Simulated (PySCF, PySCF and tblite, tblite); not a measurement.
# C6H11F3: conformers and averaged spectra, part 3 of 3

PySCF and tblite. Atoms count from 0.

## (9) Single-point energy, conformer 3: B3LYP/def2-SVP in acetonitrile

What the job is given:

```
{"job": {"xc": "B3LYP", "basis": "def2-SVP", "solvent": "acetonitrile", "kind": "sp"}, "charge": 0, "multiplicity": 1}
C     -0.965899     0.254923    -1.508636
C     -0.673864     0.574620    -0.044418
C     -1.950925     1.037051     0.655643
C     -0.110974    -0.640083     0.704935
C      1.193635    -1.211987     0.144185
C      2.353209    -0.238974     0.215374
F      2.302469     0.722881    -0.718774
F      3.530204    -0.866464     0.030998
F      2.443574     0.384997     1.399039
H     -1.485676     1.088791    -1.973526
H     -0.049840     0.085115    -2.067858
H     -1.597205    -0.628058    -1.587855
H      0.052125     1.391842    -0.001764
H     -1.755143     1.273429     1.698944
H     -2.709773     0.258204     0.615080
H     -2.346825     1.926864     0.172907
H      0.051992    -0.363372     1.748880
H     -0.855195    -1.439194     0.686215
H      1.082167    -1.511351    -0.898383
H      1.486798    -2.088556     0.725978
```

Output:

```text
coarse grid: 16600 points
cycle   1  E = -534.1568598090  dE =  9.626e-01  |g| = 9.733e-01  |ddm| = 4.415e+00
cycle   2  E = -533.9893717073  dE =  1.675e-01  |g| = 1.416e+00  |ddm| = 1.860e+00
cycle   3  E = -534.3350071695  dE = -3.456e-01  |g| = 8.194e-02  |ddm| = 1.096e+00
cycle   4  E = -534.3362106906  dE = -1.204e-03  |g| = 4.021e-02  |ddm| = 1.145e-01
cycle   5  E = -534.3365949310  dE = -3.842e-04  |g| = 4.440e-03  |ddm| = 4.210e-02
cycle   6  E = -534.3365989765  dE = -4.045e-06  |g| = 1.661e-03  |ddm| = 6.786e-03
final grid: 161152 points
cycle   7  E = -534.4196449481  dE = -5.984e-05  |g| = 8.832e-03  |ddm| = 3.994e-02
cycle   8  E = -534.4196326598  dE =  1.229e-05  |g| = 1.174e-02  |ddm| = 1.992e-02
cycle   9  E = -534.4196624241  dE = -2.976e-05  |g| = 6.461e-04  |ddm| = 1.139e-02
cycle  10  E = -534.4196624993  dE = -7.521e-08  |g| = 2.071e-04  |ddm| = 6.978e-04
cycle  11  E = -534.4196625080  dE = -8.653e-09  |g| = 4.047e-05  |ddm| = 2.136e-04
cycle  12  E = -534.4196625083  dE = -3.108e-10  |g| = 1.320e-05  |ddm| = 5.147e-05
converged SCF energy = -534.4196625083
```

Wall time 11 s (1 thread of AMD EPYC 7B13, shared host); peak memory 0.81 GiB.

This run: HOMO -8.66 eV, LUMO 1.61 eV; dipole 2.55 D.

## (10) Shieldings, conformer 4: B97-2/pcSseg-1 in acetonitrile

What the job is given:

```
{"job": {"xc": "B97-2", "basis": "pcSseg-1", "solvent": "acetonitrile", "kind": "nmr", "pop": false}, "charge": 0, "multiplicity": 1}
C     -1.033607    -1.462219     0.097401
C     -0.782094    -0.059132    -0.451576
C     -2.117319     0.617909    -0.759840
C      0.031231     0.795879     0.540057
C      1.517267     0.933543     0.197729
C      2.304848    -0.355062     0.319102
F      2.064532    -1.226572    -0.671522
F      2.073634    -1.007563     1.467767
F      3.630339    -0.117832     0.284215
H     -1.635145    -1.410128     1.002782
H     -1.568808    -2.062193    -0.634631
H     -0.103782    -1.971066     0.332324
H     -0.222189    -0.148599    -1.388123
H     -1.961699     1.595338    -1.211383
H     -2.696218     0.745610     0.152448
H     -2.698078     0.011695    -1.450707
H     -0.377508     1.807520     0.560202
H     -0.066496     0.383807     1.545968
H      1.987802     1.645099     0.880194
H      1.648141     1.294643    -0.824273
```

Output:

```text
coarse grid: 16600 points
cycle   1  E = -534.3733284537  dE =  1.011e+00  |g| = 9.554e-01  |ddm| = 3.722e+00
cycle   2  E = -534.2391912596  dE =  1.341e-01  |g| = 1.361e+00  |ddm| = 1.182e+00
cycle   3  E = -534.5350971258  dE = -2.959e-01  |g| = 7.728e-02  |ddm| = 6.815e-01
cycle   4  E = -534.5361594890  dE = -1.062e-03  |g| = 3.791e-02  |ddm| = 8.154e-02
cycle   5  E = -534.5364806967  dE = -3.212e-04  |g| = 3.767e-03  |ddm| = 2.940e-02
cycle   6  E = -534.5364833194  dE = -2.623e-06  |g| = 1.564e-03  |ddm| = 4.221e-03
final grid: 161152 points
cycle   7  E = -534.5944269339  dE = -1.054e-04  |g| = 1.112e-02  |ddm| = 4.000e-02
cycle   8  E = -534.5944145004  dE =  1.243e-05  |g| = 1.436e-02  |ddm| = 1.262e-02
cycle   9  E = -534.5944438611  dE = -2.936e-05  |g| = 8.145e-04  |ddm| = 7.218e-03
cycle  10  E = -534.5944439882  dE = -1.272e-07  |g| = 2.083e-04  |ddm| = 6.763e-04
cycle  11  E = -534.5944439974  dE = -9.185e-09  |g| = 6.757e-05  |ddm| = 2.350e-04
cycle  12  E = -534.5944439985  dE = -1.047e-09  |g| = 9.823e-06  |ddm| = 6.070e-05
cycle  13  E = -534.5944439985  dE = -1.819e-11  |g| = 2.586e-06  |ddm| = 9.083e-06
converged SCF energy = -534.5944439985

GIAO shielding tensors (ppm)
atom      isotropic    diamagn.    paramagn.     s11        s22        s33       span
  0 C      161.189     249.165     -87.975    145.448    153.881    184.240     38.793
  1 C      154.251     246.713     -92.462    141.479    155.579    165.695     24.216
  2 C      159.203     247.461     -88.258    136.385    156.248    184.975     48.590
  3 C      152.189     249.886     -97.696    136.140    144.293    176.135     39.994
  4 C      147.874     250.454    -102.581    136.283    146.567    160.771     24.487
  5 C       50.042     243.552    -193.510     42.700     47.652     59.775     17.074
  6 F      255.394     477.941    -222.547    163.641    261.352    341.190    177.550
  7 F      262.954     476.525    -213.571    168.113    281.386    339.362    171.249
  8 F      250.282     469.047    -218.766    160.348    244.061    346.435    186.087
  9 H       31.125      31.851      -0.726     28.314     28.677     36.383      8.069
 10 H       30.813      31.084      -0.271     26.651     28.011     37.776     11.125
 11 H       30.329      32.730      -2.401     24.725     31.123     35.138     10.413
 12 H       30.296      34.315      -4.019     26.338     30.592     33.958      7.620
 13 H       30.608      30.614      -0.006     26.102     28.581     37.141     11.039
 14 H       30.919      30.752       0.166     27.665     28.922     36.170      8.506
 15 H       30.801      29.966       0.835     26.238     28.336     37.829     11.591
 16 H       30.297      33.084      -2.786     24.427     31.020     35.445     11.018
 17 H       30.249      33.474      -3.225     27.254     30.020     33.474      6.220
 18 H       29.341      28.689       0.653     24.165     28.643     35.216     11.051
 19 H       29.450      30.627      -1.178     25.469     28.922     33.958      8.489
```

Run time: 31 s. Hardware: 1 thread of AMD EPYC 7B13, shared host; peak memory 1.2 GiB.

In short: HOMO -8.73 eV, LUMO 1.72 eV; dipole 2.84 D.

## (11) Single-point energy, conformer 4: B3LYP/def2-SVP in acetonitrile

Changed since step 10:

```diff
@@ -1,2 +1,2 @@
-{"job": {"xc": "B97-2", "basis": "pcSseg-1", "solvent": "acetonitrile", "kind": "nmr", "pop": false}, "charge": 0, "multiplicity": 1}
+{"job": {"xc": "B3LYP", "basis": "def2-SVP", "solvent": "acetonitrile", "kind": "sp"}, "charge": 0, "multiplicity": 1}
 C     -1.033607    -1.462219     0.097401
```

Output:

```text
coarse grid: 16600 points
cycle   1  E = -534.1540334463  dE =  9.579e-01  |g| = 9.713e-01  |ddm| = 4.400e+00
cycle   2  E = -533.9885985535  dE =  1.654e-01  |g| = 1.411e+00  |ddm| = 1.828e+00
cycle   3  E = -534.3316002081  dE = -3.430e-01  |g| = 8.356e-02  |ddm| = 1.072e+00
cycle   4  E = -534.3328675502  dE = -1.267e-03  |g| = 4.019e-02  |ddm| = 1.151e-01
cycle   5  E = -534.3332531856  dE = -3.856e-04  |g| = 3.876e-03  |ddm| = 4.109e-02
cycle   6  E = -534.3332560979  dE = -2.912e-06  |g| = 1.618e-03  |ddm| = 5.887e-03
final grid: 161152 points
cycle   7  E = -534.4162854641  dE = -6.197e-05  |g| = 8.930e-03  |ddm| = 4.697e-02
cycle   8  E = -534.4162733487  dE =  1.212e-05  |g| = 1.179e-02  |ddm| = 2.013e-02
cycle   9  E = -534.4163034691  dE = -3.012e-05  |g| = 6.955e-04  |ddm| = 1.141e-02
cycle  10  E = -534.4163035574  dE = -8.838e-08  |g| = 2.099e-04  |ddm| = 7.596e-04
cycle  11  E = -534.4163035661  dE = -8.700e-09  |g| = 4.432e-05  |ddm| = 2.165e-04
cycle  12  E = -534.4163035665  dE = -3.752e-10  |g| = 1.449e-05  |ddm| = 5.803e-05
converged SCF energy = -534.4163035665
```

Wall time 12 s (1 thread of AMD EPYC 7B13, shared host); peak memory 0.81 GiB.

Key values: HOMO -8.67 eV, LUMO 1.67 eV; dipole 2.64 D.

## (12) Averages: properties at B97-2/pcSseg-1 in acetonitrile

What the job is given:

```
{"job": {"study": "conf", "smiles": "CC(C)CCC(F)(F)F", "search": {"seed": 7002, "n_embed": 90, "ff_keep": 18, "window": 3.0, "nmax": 8, "temps": [180, 230, 298.15, 330, 400], "t_ref": 298.15, "order": 0.002}, "level": {"nmr": {"xc": "B97-2", "basis": "pcSseg-1", "solvent": "acetonitrile"}, "sp": {"xc": "B3LYP", "basis": "def2-SVP", "solvent": "acetonitrile"}}, "kind": "conf"}, "charge": 0, "multiplicity": 1}
C      1.665594    -1.102096    -0.217848
C      1.079283     0.249790     0.181652
C      1.933081     1.379715    -0.390478
C     -0.364994     0.408670    -0.305734
C     -1.330017    -0.585848     0.341612
C     -2.756467    -0.297876    -0.072889
F     -3.167084     0.925756     0.295470
F     -3.625658    -1.166831     0.472542
F     -2.932842    -0.372668    -1.401346
H      2.714167    -1.152195     0.065060
H      1.147588    -1.920956     0.274147
H      1.595942    -1.242055    -1.294305
H      1.087459     0.327061     1.274549
H      1.538838     2.349298    -0.095917
H      1.946744     1.330324    -1.476899
H      2.956145     1.303002    -0.031040
H     -0.704605     1.421155    -0.075487
H     -0.395630     0.284507    -1.390357
H     -1.284147    -0.518099     1.430267
H     -1.108546    -1.609978     0.039357
```

Output:

```text
conformer  sym    E(xTB)   E(DFT)   G(298.15 K)  weight  dipole/D
    1     C1      0.000    0.000    0.000   0.6593    2.795
    2     Cs      0.427    0.413    0.982   0.1257    2.854
    3     C1      0.613    0.187    0.676   0.2107    2.553
    4     C1      1.961    2.367    2.983   0.0043    2.640

mean shielding (ppm) by class
class atoms           180 K      230 K   298.15 K      330 K      400 K
  0 C  0,2          162.715    162.779    162.835    162.852    162.876
  1 C  1            154.782    154.905    155.014     155.05     155.11
  2 C  3            151.618    151.649    151.682    151.694    151.717
  3 C  4            150.274    150.472     150.65     150.71    150.805
  4 C  5             50.009     50.002     49.994     49.992     49.987
  5 F  6,7,8        261.623    261.481     261.35    261.301    261.209
  6 H  9,10,11       30.804     30.804     30.804     30.804     30.804
  7 H  12            30.258     30.241     30.224     30.218     30.209
  8 H  16,17         30.307     30.299     30.291     30.288     30.284
  9 H  18,19         29.475     29.471     29.469     29.468     29.466
```

The search (ETKDG and KDG, MMFF94s, GFN2-xTB) embedded 90 structures, kept 6 distinct ones after the force field and 5 after xTB; 4 were carried on (window 3.0 kcal/mol at the search's own energies). Energies: B3LYP/def2-SVP in acetonitrile with D3(BJ).

The conformers at 298 K:

```
no.  group  mirror pair  ΔE xTB  ΔE DFT    ΔG  weight (%)  μ (D)  C0–C1–C3–C4 (°)  C1–C3–C4–C5 (°)     A, B, C (GHz)
  1     C1          yes    0.00    0.00  0.00        65.9   2.79               64              174  3.22, 0.73, 0.68
  2     Cs           no    0.43    0.41  0.98        12.6   2.85              -62             -180  3.00, 0.78, 0.74
  3     C1          yes    0.61    0.19  0.68        21.1   2.55               59               63  2.94, 0.91, 0.86
  4     C1          yes    1.96    2.37  2.98         0.4   2.64              102              -68  3.05, 0.92, 0.85
```

Energies in kcal/mol. ΔG holds xTB vibrations and rotation, symmetry numbers and mirror pairs.

Weights (%) by temperature:

| no. | 180 K | 230 K | 298 K | 330 K | 400 K |
| --- | --- | --- | --- | --- | --- |
| 1 | 75.1 | 70.4 | 65.9 | 64.3 | 61.5 |
| 3 | 16.8 | 19.1 | 21.1 | 21.7 | 22.7 |
| 2 | 8.1 | 10.4 | 12.6 | 13.3 | 14.6 |
| 4 | 0.0 | 0.1 | 0.4 | 0.6 | 1.2 |

Other ways of weighting, at the same temperature:

```csv
scheme,1,3,2,4,mean μ (D)
DFT free energy,66,21,13,0,2.75
"DFT energy, symmetry counted",50,37,12,1,2.71
DFT energy alone,45,32,22,1,2.73
"xTB energy, symmetry counted",61,22,15,2,2.75
xTB free energy,74,11,14,1,2.77
lowest conformer only,100,0,0,0,2.79
equal weights,25,25,25,25,2.71
conformers found from three starts alone,76,24,0,0,2.74
```

Shifts against references run at the same level (1H TMS 31.80, 13C TMS 187.1 ppm of shielding), by class of atoms, at 298 K:

```
                  atoms                  environment      no. 1      no. 3      no. 2    average
                     C5                   CF3 carbon      137.1      136.8      137.7      137.1
                     C4                      sp3 CH2       37.7       35.2       31.7       36.4
                     C3                      sp3 CH2       35.6       35.8       33.9       35.4
                     C1                       sp3 CH       33.0       30.0       30.7       32.1
                 C0, C2                methyl carbon       24.7       24.2       22.2       24.3
               H18, H19       hydrogen on an sp3 CH2       2.30       2.49       2.24       2.33
                    H12        hydrogen on an sp3 CH       1.46       1.70       1.99       1.57
               H16, H17       hydrogen on an sp3 CH2       1.46       1.53       1.73       1.51
H9, H10, H11 and 3 more  hydrogen on a methyl carbon       0.99       0.99       0.99       0.99
             F6, F7, F8      fluorine of a CF3 group  262.6 (σ)  257.2 (σ)  262.2 (σ)  261.4 (σ)
```

Effective distances for nuclear Overhauser effects, ⟨r⁻⁶⟩^(−1/6) as a mean over all pairs of two classes, so longer than the nearest pair where a class holds remote atoms (Å): H9···H12 2.59; H12···H16 2.63; H16···H18 2.65; H12···H18 2.87; H9···H16 2.98; H9···H18 3.17.

## (13) What came out

The summary covers parts 1 to 3.

| quantity | value |
| --- | --- |
| conformers | 4; the first in weight is no. 1 (C1), 66 % at 298 K |
| root-mean-square dipole | 2.75 D |
| averaged 13C shifts (B97-2/pcSseg-1 in acetonitrile) | 137.1, 36.4, 35.4, 32.1, 24.3 ppm |
| averaged 1H shifts (B97-2/pcSseg-1 in acetonitrile) | 2.33, 1.57, 1.51, 0.99 ppm |

**Reading.** Conformer 1 leads with 66 % at 298 K, and its share goes from 75 % at 180 K to 62 % at 400 K. Among conformers over 5 %, C4 differs by 6.0 ppm, while the average moves by 0.5 ppm from 180 to 400 K.
